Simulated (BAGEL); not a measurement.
# CH2ClNSi (SMILES N#C[SiH2]Cl) at HF/3-21G (density fitting with qzvpp-jkfit)

What is the energy change on altering one bond length of CH2ClNSi at HF/3-21G (density fitting with qzvpp-jkfit)? 

The calculation is run with BAGEL 1.2.2.

4 further runs of the same task are left out: 2 that didn't finish, 2 set aside as unsound or not needed.

**1. Starting point**

CH2ClNSi: 6 atoms, total charge 0, spin state singlet. SMILES: `N#C[SiH2]Cl`. The coordinates come from a PBE0-D4/def2-TZVP relaxation.

Bond lengths: N1–C2 1.152 Å, C2–Si3 1.845 Å, Si3–Cl4 2.034 Å, Si3–H5 1.475 Å, Si3–H6 1.475 Å. Angles: N1–C2–Si3 179.0°, C2–Si3–Cl4 108.3°, C2–Si3–H5 107.7°, C2–Si3–H6 107.7°, Cl4–Si3–H5 110.1°, Cl4–Si3–H6 110.1°, H5–Si3–H6 112.8°.

**2. The energy at HF/3-21G (density fitting with qzvpp-jkfit)**

Input file input.json:

```json
{ "bagel": [

{
  "title": "molecule",
  "basis": "3-21g",
  "df_basis": "qzvpp-jkfit",
  "angstrom": "true",
  "geometry": [
    { "atom": "N", "xyz": [    0.718400,   -2.181700,    0.871400 ] },
    { "atom": "C", "xyz": [    0.411500,   -1.147500,    0.468400 ] },
    { "atom": "Si", "xyz": [   -0.052400,    0.521300,   -0.167200 ] },
    { "atom": "Cl", "xyz": [   -1.890800,    0.388400,   -1.028300 ] },
    { "atom": "H", "xyz": [    0.951900,    0.912500,   -1.173900 ] },
    { "atom": "H", "xyz": [   -0.096700,    1.443000,    0.983200 ] }
  ]
},
{
  "title": "hf"
},
{
  "title": "print",
  "file": "orbitals.molden",
  "orbitals": "true"
}

]}
```

Launch:

```console
$ BAGEL_NUM_THREADS=1 BAGEL input.json > input.out
```

What it wrote:

```text
* using 1 threads per process

  ===============================================================
  ===============================================================

  *** Geometry ***

  { "atom" : "N", "xyz" : [      1.357579,     -4.122815,      1.646707 ] },
  { "atom" : "C", "xyz" : [      0.777622,     -2.168461,      0.885148 ] },
  { "atom" : "Si", "xyz" : [     -0.099022,      0.985114,     -0.315962 ] },
  { "atom" : "Cl", "xyz" : [     -3.573094,      0.733970,     -1.943205 ] },
  { "atom" : "H", "xyz" : [      1.798830,      1.724375,     -2.218349 ] },
  { "atom" : "H", "xyz" : [     -0.182737,      2.726875,      1.857979 ] },

  Number of auxiliary basis functions:      444

  Since a DF basis is specified, we compute 2- and 3-index integrals:
    o Being stored without compression. Storage requirement is 0.008 GB

  Number of basis functions:       48
  Number of electrons      :       46

    * METHOD: MOLECULE                             0.11

  *** RHF ***

  === Nuclear Repulsion ===
   175.8564385032

      * DIIS with orbital gradients will be used.

  === RHF iteration (3-21g) ===
      0       -837.53535919          0.02549306           0.03
      1       -837.59171359          0.02411467           0.02
      2       -837.68282058          0.00197808           0.02
      3       -837.68431594          0.00061095           0.02
      4       -837.68447614          0.00012649           0.02
      5       -837.68448473          0.00003436           0.02
      6       -837.68448523          0.00000959           0.02
      7       -837.68448528          0.00000255           0.02
      8       -837.68448529          0.00000169           0.02
      9       -837.68448529          0.00000107           0.02
     10       -837.68448529          0.00000034           0.02
     11       -837.68448529          0.00000008           0.02
     12       -837.68448529          0.00000003           0.02
     13       -837.68448529          0.00000001           0.02
     14       -837.68448529          0.00000000           0.02
    * SCF iteration converged.

    * Permanent dipole moment:
           (   -0.540116,    -1.166049,     0.023605) a.u.

    * METHOD: HF                                   0.45

    * METHOD: PRINT                                0.00

  ===============================================================
```

It took 0.72 s on 1 thread of Arm Neoverse V2, shared host.

**3. The distorted shape**

Input file hf.json:

```json
{ "bagel": [

{
  "title": "molecule",
  "basis": "3-21g",
  "df_basis": "qzvpp-jkfit",
  "angstrom": "true",
  "geometry": [
    { "atom": "N", "xyz": [       0.725046,      -2.319972,       0.698819 ] },
    { "atom": "C", "xyz": [       0.418146,      -1.285772,       0.295819 ] },
    { "atom": "Si", "xyz": [      -0.045754,       0.383028,      -0.339781 ] },
    { "atom": "Cl", "xyz": [      -1.884154,       0.250128,      -1.200881 ] },
    { "atom": "H", "xyz": [       0.958546,       0.774228,      -1.346481 ] },
    { "atom": "H", "xyz": [      -0.096700,       1.443000,       0.983200 ] }
  ]
},

{ "title": "hf" },

{ "title": "print", "file": "orbitals.molden", "orbitals": "true" }

]}
```

Launch:

```console
$ BAGEL_NUM_THREADS=1 BAGEL hf.json > hf.out
```

What it wrote:

```text
* using 1 threads per process

  ===============================================================
  ===============================================================

  *** Geometry ***

  { "atom" : "N", "xyz" : [      1.370138,     -4.384112,      1.320577 ] },
  { "atom" : "C", "xyz" : [      0.790181,     -2.429757,      0.559017 ] },
  { "atom" : "Si", "xyz" : [     -0.086463,      0.723818,     -0.642093 ] },
  { "atom" : "Cl", "xyz" : [     -3.560535,      0.472673,     -2.269336 ] },
  { "atom" : "H", "xyz" : [      1.811389,      1.463079,     -2.544480 ] },
  { "atom" : "H", "xyz" : [     -0.182737,      2.726875,      1.857979 ] },

  Number of auxiliary basis functions:      444

  Since a DF basis is specified, we compute 2- and 3-index integrals:
    o Being stored without compression. Storage requirement is 0.008 GB

  Number of basis functions:       48
  Number of electrons      :       46

    * METHOD: MOLECULE                             0.12

  *** RHF ***

  === Nuclear Repulsion ===
   174.9056599392

      * DIIS with orbital gradients will be used.

  === RHF iteration (3-21g) ===
      0       -837.52023557          0.02559176           0.03
      1       -837.57592778          0.02434258           0.03
      2       -837.66895110          0.00198992           0.03
      3       -837.67047999          0.00062542           0.02
      4       -837.67064731          0.00012486           0.03
      5       -837.67065579          0.00003490           0.03
      6       -837.67065632          0.00000990           0.03
      7       -837.67065637          0.00000271           0.02
      8       -837.67065637          0.00000179           0.03
      9       -837.67065638          0.00000113           0.03
     10       -837.67065638          0.00000036           0.03
     11       -837.67065638          0.00000009           0.02
     12       -837.67065638          0.00000003           0.03
     13       -837.67065638          0.00000001           0.03
     14       -837.67065638          0.00000000           0.03
    * SCF iteration converged.

    * Permanent dipole moment:
           (   -0.535302,    -1.085701,     0.105425) a.u.

    * METHOD: HF                                   0.50

    * METHOD: PRINT                                0.00

  ===============================================================
```

Run time: 0.79 s. Hardware: 1 thread of Arm Neoverse V2, shared host.

**4. Results**

At HF/3-21G (density fitting with qzvpp-jkfit):

| quantity | value |
| --- | --- |
| first shape: total energy | -837.68449 Eh |
| first shape: dipole moment | 3.27 D |
| first shape: HOMO energy | -12.87 eV |
| first shape: LUMO energy | 2.14 eV |
| first shape: HOMO–LUMO gap | 15.01 eV |
| distorted shape: total energy | -837.67066 Eh |
| distorted shape: dipole moment | 3.09 D |
| distorted shape: HOMO energy | -12.64 eV |
| distorted shape: LUMO energy | 2.11 eV |
| distorted shape: HOMO–LUMO gap | 14.74 eV |
| energy change with the Si3–H6 bond stretched from 1.475 to 1.696 Å | 0.376 eV |

In words: With the Si3–H6 bond stretched from 1.475 to 1.696 Å the energy rises by 0.38 eV (36.3 kJ/mol). The first shape isn't relaxed at this level, so the change isn't measured from a minimum.
